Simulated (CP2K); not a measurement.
# C2H8PSi (SMILES C[Si](C)P): GFN1-xTB

What is the energy difference between two shapes of C2H8PSi at GFN1-xTB? 

The calculation is run with CP2K 2026.2.

3 further runs of the same task are left out: 3 set aside as unsound or not needed.

## (1) The structure to begin with

The species is C2H8PSi (12 atoms), meant as a doublet with charge 0. SMILES: `C[Si](C)P`. The coordinates come from a GFN2-xTB relaxation. This is one conformer, not always the lowest.

Bond lengths: C1–Si2 1.917 Å, Si2–C3 1.917 Å, Si2–P4 2.256 Å, C1–H5 1.085 Å, C1–H6 1.087 Å, C1–H7 1.086 Å, C3–H8 1.086 Å, C3–H9 1.088 Å, C3–H10 1.085 Å, P4–H11 1.385 Å, P4–H12 1.385 Å. Some angles: C1–Si2–C3 108.1°, C1–Si2–P4 108.7°, C3–Si2–P4 108.7°, Si2–C1–H5 111.6°, Si2–C1–H6 110.0°, Si2–C1–H7 111.3°, Si2–C3–H8 111.5°, Si2–C3–H9 110.0°, Si2–C3–H10 111.5°, Si2–P4–H11 95.0°.

## (2) Energy and gradient at GFN1-xTB

Input file gas.inp:

```
&GLOBAL
 PROJECT gas
 RUN_TYPE ENERGY_FORCE
 PRINT_LEVEL MEDIUM
&END GLOBAL

&FORCE_EVAL
 METHOD QS
 &DFT
  CHARGE 0
  MULTIPLICITY 2
  LSD T
  &QS
   METHOD XTB
   EPS_DEFAULT 1.0E-10
   &XTB
    GFN_TYPE 1
    CHECK_ATOMIC_CHARGES F
   &END XTB
  &END QS
  &POISSON
   PERIODIC NONE
   POISSON_SOLVER ANALYTIC
  &END POISSON
  &SCF
   SCF_GUESS ATOMIC
   EPS_SCF 1.0E-06
   MAX_SCF 150
   &DIAGONALIZATION
    ALGORITHM STANDARD
   &END DIAGONALIZATION
   &MIXING
    METHOD BROYDEN_MIXING
    ALPHA 0.2
    NBUFFER 8
   &END MIXING
  &END SCF
  &PRINT
   &MOMENTS
    PERIODIC F
    REFERENCE COM
    MAX_MOMENT 1
   &END MOMENTS
   &MO ON
    ENERGIES T
    OCCUPATION_NUMBERS T
    NDIGITS 6
    &EACH
     QS_SCF 0
    &END EACH
    ADD_LAST NUMERIC
   &END MO
   &HIRSHFELD OFF
   &END HIRSHFELD
  &END PRINT
 &END DFT
 &SUBSYS
  &CELL
   ABC [angstrom] 16.5 17 15.1
   PERIODIC NONE
  &END CELL
  &COORD
   SCALED T
   C    0.46424818   0.60724824   0.44901060
   Si   0.50358455   0.50117941   0.44764702
   C    0.58503848   0.49147706   0.53747616
   P    0.40012758   0.41945941   0.48060464
   H    0.51016515   0.64850000   0.42688212
   H    0.44654273   0.62366529   0.51585033
   H    0.41162394   0.61397824   0.40649868
   H    0.60663121   0.43134294   0.54314967
   H    0.56027424   0.50862000   0.60140530
   H    0.63682333   0.52890588   0.52377881
   H    0.36317667   0.42590882   0.39859470
   H    0.44078636   0.35150000   0.45645563
  &END COORD
 &END SUBSYS
 &PRINT
  &FORCES ON
  &END FORCES
 &END PRINT
&END FORCE_EVAL
```

The run is started by

```sh
$ OMP_NUM_THREADS=1 cp2k.psmp -i gas.inp > gas.out 2>&1
```

Standard output:

```text
CP2K| version string:                                       CP2K version 2026.2
 CP2K| Input file name                                                   gas.inp

 GLOBAL| Basis set file name                                           BASIS_SET
 GLOBAL| Potential file name                                           POTENTIAL
 GLOBAL| Coordinate file name                                      __STD_INPUT__
 GLOBAL| Method name                                                        CP2K
 GLOBAL| Project name                                                        gas
 GLOBAL| Run type                                                   ENERGY_FORCE
 GLOBAL| FFT library                                                       FFTW3
 GLOBAL| Diagonalization library                                       ScaLAPACK
 GLOBAL| Global print level                                               MEDIUM
 GLOBAL| Total number of message passing processes                             1
 GLOBAL| Number of threads for this process                                    1
 GLOBAL| CPU model name                                                  UNKNOWN

 CELL| Volume [angstrom^3]:                                          4235.550000
 CELL| Vector a [angstrom]:      16.500     0.000     0.000   |a| =    16.500000
 CELL| Vector b [angstrom]:       0.000    17.000     0.000   |b| =    17.000000
 CELL| Vector c [angstrom]:       0.000     0.000    15.100   |c| =    15.100000
 CELL| Angle (b,c), alpha [degree]:                                    90.000000
 CELL| Angle (a,c), beta  [degree]:                                    90.000000
 CELL| Angle (a,b), gamma [degree]:                                    90.000000
 CELL| Numerically orthorhombic:                                             YES
 CELL| Periodicity                                                          NONE

 GENERATE|  Preliminary Number of Bonds generated:                             0
 GENERATE|  Achieved consistency in connectivity generation.

 xTB| Parameter file                                             xTB1_parameters
 xTB| Basis expansion STO-NG                                                   6
 xTB| Basis expansion STO-NG for Hydrogen                                      4
 xTB| Repulsive pair potential accuracy                               0.1000E-09
 xTB| Repulsive enhancement factor                                      0.000000
 xTB| Halogen interaction potential                                            T
 xTB| Halogen interaction potential cutoff radius                         20.000
 xTB| Nonbonded interactions                                                   F
 xTB| vdW potential type:                                              DFTD3(BJ)
 xTB| D3 Dispersion: Parameter                                         dftd3.dat
 xTB| Huckel constants ks kp kd                        1.850     2.250     2.000
 xTB| Huckel constants ksp k2sh                                  2.080     2.850
 xTB| Mataga-Nishimoto exponent                                            2.000
 xTB| Repulsion potential exponent                                         1.500
 xTB| Coordination number scaling kcn(s) kcn(p) kc     0.006    -0.003    -0.005
 xTB| Electronegativity scaling                                           -0.007
 xTB| Halogen potential scaling kxr kx2                          1.300     0.440
 xTB| SCC mixer:                                                       AUTO
 xTB| tblite accuracy:                                                 1.000E+00
 xTB| tblite SCC mixer damping:                                            0.400
 xTB| tblite SCC mixer iterations:                                           250
 xTB| tblite SCC mixer memory:                                               250
 xTB| tblite SCC mixer solver:                                         GVD
 xTB| tblite SCC mixer omega0:                                         1.000E-02
 xTB| tblite SCC mixer min weight:                                     1.000E+00
 xTB| tblite SCC mixer max weight:                                     1.000E+05
 xTB| tblite SCC mixer weight factor:                                  1.000E-02

 vdW POTENTIAL|                                                   Pair Potential
 vdW POTENTIAL|          DFT-D3 (Version 3.1)
 vdW POTENTIAL|          Potential Form: S. Grimme et al, JCP 132: 154104 (2010)
 vdW POTENTIAL|          BJ Damping: S. Grimme et al, JCC 32: 1456 (2011)
 vdW POTENTIAL|          Cutoff Radius [Bohr]:                             15.00
 vdW POTENTIAL|          s6 Scaling Factor:                               1.0000
 vdW POTENTIAL|          a1 Damping Factor:                               0.6300
 vdW POTENTIAL|          s8 Scaling Factor:                               2.4000
 vdW POTENTIAL|          a2 Damping Factor:                               5.0000
 vdW POTENTIAL|          Cutoff for CN calculation:                   0.1000E-05

 ATOMIC KIND INFORMATION

  1. Atomic kind: C                                     Number of atoms:       2

     Orbital Basis Set                                             Carbon_STO-6G

       Number of orbital shell sets:                                           2
       Number of orbital shells:                                               2
       Number of primitive Cartesian functions:                               12
       Number of Cartesian basis functions:                                    4
       Number of spherical basis functions:                                    4
       Norm type:                                                              2

[... 123 lines left out ...]
  Step     Update method      Time    Convergence         Total energy    Change
[... 28 lines left out ...]
  *** SCF run converged in    26 steps ***

  Core Hamiltonian energy:                                    -13.10716422909027
  Repulsive potential energy:                                   0.15125581924646
  Electronic energy:                                            0.00219259847131
  DFTB3 3rd order energy:                                      -0.00041764888437
  Dispersion energy:                                           -0.00458859964949
  Correction for halogen bonding:                               0.00000000000000

  Total energy:                                               -12.95872205990636

 MULLIKEN POPULATION ANALYSIS

 # Atom  Element  Kind  Atomic population (alpha,beta)   Net charge  Spin moment
      1   C          1           2.119351     2.071276    -0.190627     0.048075
      3   C          1           2.119210     2.071280    -0.190490     0.047931
      2   Si         2           2.278087     1.604730     0.117183     0.673358
[... 8 lines of this table left out ...]
     12   H          4           0.487858     0.481663     0.030479     0.006195
 # Total charge and spin        13.000000    12.000000     0.000000

 TB_DIPOLE| Dipole type                                             non-periodic
 TB_DIPOLE| Ref. Point [Bohr]      14.76066365      15.66005289      13.52801231
 TB_DIPOLE| Moment [a.u.]          -0.04363325      -0.14570130      -0.14841060
 TB_DIPOLE| Moment [Debye]         -0.11090464      -0.37033573      -0.37722209
 TB_DIPOLE| Derivative [a.u.]       0.00000000       0.00000000       0.00000000

 MO| ALPHA EIGENVALUES AND OCCUPATION NUMBERS
 MO|
 MO|  Index      Eigenvalue [a.u.]        Eigenvalue [eV]             Occupation
 MO|      1              -0.727741             -19.802829               1.000000
 MO|      2              -0.621276             -16.905791               1.000000
 MO|      3              -0.605873             -16.486636               1.000000
[... 9 lines of this table left out ...]
 MO|     13              -0.306885              -8.350775               1.000000
 MO| Sum:                                                              13.000000
 MO| E(Fermi):           -0.306885 a.u.         -8.350775 eV

 MO| BETA EIGENVALUES AND OCCUPATION NUMBERS
 MO|
 MO|  Index      Eigenvalue [a.u.]        Eigenvalue [eV]             Occupation
 MO|      1              -0.727741             -19.802829               1.000000
 MO|      2              -0.621276             -16.905791               1.000000
 MO|      3              -0.605873             -16.486636               1.000000
[... 8 lines of this table left out ...]
 MO|     12              -0.399123             -10.860686               1.000000
 MO| Sum:                                                              12.000000
 MO| E(Fermi):           -0.399123 a.u.        -10.860686 eV

 ENERGY| Total FORCE_EVAL ( QS ) energy [hartree]            -12.958722052507357

 FORCES| Atomic forces [hartree/bohr]
 FORCES|   Atom     x               y               z               |f|
 FORCES|      1  2.27128039E-03 -5.91960333E-03  1.79523857E-03   6.58963578E-03
 FORCES|      2 -4.61112497E-03 -1.11367865E-02 -9.25824749E-03   1.51988695E-02
 FORCES|      3 -5.45376118E-03  1.76622975E-03 -2.98642594E-03   6.46388571E-03
[... 9 lines of this table left out ...]
 FORCES| Sum     2.29850861E-16  3.47812057E-16  1.59919820E-16
 FORCES| Total atomic force                                       4.46518750E-16

 MEMORY| Estimated peak process memory [MiB]                                 153

 -------------------------------------------------------------------------------
 ----                             MULTIGRID INFO                            ----
 -------------------------------------------------------------------------------
 total grid count     :          4160              cutoff [a.u.]            1.00

 -------------------------------------------------------------------------------
 -                                                                             -
 -                                T I M I N G                                  -
 -                                                                             -
 -------------------------------------------------------------------------------
 SUBROUTINE                       CALLS  ASD         SELF TIME        TOTAL TIME
                                MAXIMUM       AVERAGE  MAXIMUM  AVERAGE  MAXIMUM
 CP2K                                 1  1.0    0.005    0.005    0.154    0.154
 qs_init_subsys                       1  2.0    0.002    0.002    0.076    0.076
 qs_forces                            1  2.0    0.000    0.000    0.072    0.072
 qs_energies                          1  3.0    0.000    0.000    0.069    0.069
 qs_dispersion_pairpot_init           1  3.0    0.069    0.069    0.069    0.069
 scf_env_do_scf                       1  4.0    0.000    0.000    0.063    0.063
 scf_env_do_scf_inner_loop           26  5.0    0.002    0.002    0.063    0.063
 qs_scf_new_mos                      26  6.0    0.000    0.000    0.050    0.050
 cp_dbcsr_plus_fm_fm_t               56  7.9    0.000    0.000    0.027    0.027
 calculate_dm_sparse                 54  7.0    0.000    0.000    0.026    0.026
 dbcsr_multiply_generic              56  8.9    0.002    0.002    0.022    0.022
 eigensolver                         53  7.0    0.003    0.003    0.017    0.017
 cp_fm_syevd                         53  8.0    0.012    0.012    0.012    0.012
 copy_dbcsr_to_fm                    54  7.0    0.000    0.000    0.008    0.008
 qs_ks_update_qs_env                 26  6.0    0.000    0.000    0.008    0.008
 -------------------------------------------------------------------------------

 -------------------------------------------------------------------------------
```

Run time: 0.38 s. Hardware: 1 thread of Arm Neoverse V1, shared host.

(Part 1 of 2 ends here.)
